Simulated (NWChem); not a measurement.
Molecule: imidazole (C$_{3}$H$_{4}$N$_{2}$); SMILES c1c[nH]cn1

Program: NWChem. Coordinates come from a PBE0/def2-SVP optimisation. Total energies compare along this basis series because the functional is fixed.

| level | basis functions | energy (Ha) | highest occupied level (eV) | orbital gap (eV) | dipole (D) | relative time |
|---|---|---|---|---|---|---|
| Hartree-Fock/STO-3G | 29 | -221.9844 | -7.19 | 15.48 | 3.62 | 1 |
| Hartree-Fock/def2-SVP | 90 | -224.6483 | -8.72 | 13.28 | 3.95 | 4 |
| Hartree-Fock/def2-SVPD | 132 | -224.6593 | -8.77 | 11.39 | 3.88 | 10 |
| Hartree-Fock/def2-TZVP | 179 | -224.9000 | -8.68 | 12.09 | 3.89 | 30 |
| Hartree-Fock/def2-TZVPP | 211 | -224.9021 | -8.69 | 12.06 | 3.87 | 50 |

Relative times are rough (shared machine, one core).
